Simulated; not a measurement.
# Np⁶⁶⁺ in [Ar] 3d9: an all-electron calculation

One table from this session's results is given with a row withheld; the runs are named, their logs left out.

Method: scalar-relativistic Kohn-Sham, LDA (Slater exchange, Perdew-Zunger correlation), spin-polarised, spherical densities, finite nucleus; open shells are filled with parallel spins first. Code: a radial shooting solver on a logarithmic mesh, Libxc functionals.

## The system

- element: neptunium (Z = 93)
- charge: +66
- electrons: 27
- configuration: [Ar] 3d9
- nuclear rms radius: 5.7436 fm

Outer shells as boxes (Hund's rule):

Np⁶⁶⁺
```
[Ar] core
3d [↑↓][↑↓][↑↓][↑↓][↑ ]
```

The first run:

The run's settings:

```text
Z 93
configuration [Ar] 3d9
relativity scalar-relativistic
functional lda,pz
spin polarised
nucleus finite rms 5.7436 fm
c 137.035999084
```

Launch:

```sh
$ python run_ks.py task.json out
```

The same process makes all the runs of this session.

One table of the session follows, with a row left open; its other results are not shown here.

From the orbitals of this run (lengths in bohr): The rows 1s up and 1s down agree to the last digit and may rest on the same set-up.

| level | <r> | outermost maximum (interpolated) | 90 % within | nodes |
| --- | --- | --- | --- | --- |
| 1s up | 0.01344 | 0.00798 | 0.0249 | 0 |
| 1s down | 0.01344 | 0.00798 | 0.0249 | 0 |
| 2s up | 0.05628 | 0.0475 | 0.0879 | 1 |
| 2s down | 0.05627 | 0.0475 | 0.0879 | 1 |
| 2p up | 0.05250 | 0.0406 | 0.0859 | 0 |
| 2p down | 0.05249 | 0.0406 | 0.0858 | 0 |
| 3s up | 0.1422 | 0.133 | 0.208 | 2 |
| 3s down | 0.1422 | 0.133 | 0.208 | 2 |
| 3p up | 0.1452 | 0.135 | 0.216 | 1 |
| 3p down | 0.1453 | 0.135 | 0.216 | 1 |
| 3d up | 0.1310 | 0.110 | 0.201 | 0 |
| 3d down | ? | ? | ? | ? |

Q: Estimate the row for 3d down from the others.

**Answer.** <r>: 0.1311; outermost maximum (interpolated): 0.110; 90 % within: 0.201; nodes: 0. In the column «<r>» it lies between 3d up (0.1310) and 3s up (0.1422).

Limits of these values: Open shells are spherical and high-spin; term and fine-structure splittings are not resolved.

Cost: the run behind this took 0.17 s of wall time on one thread (processor not recorded).
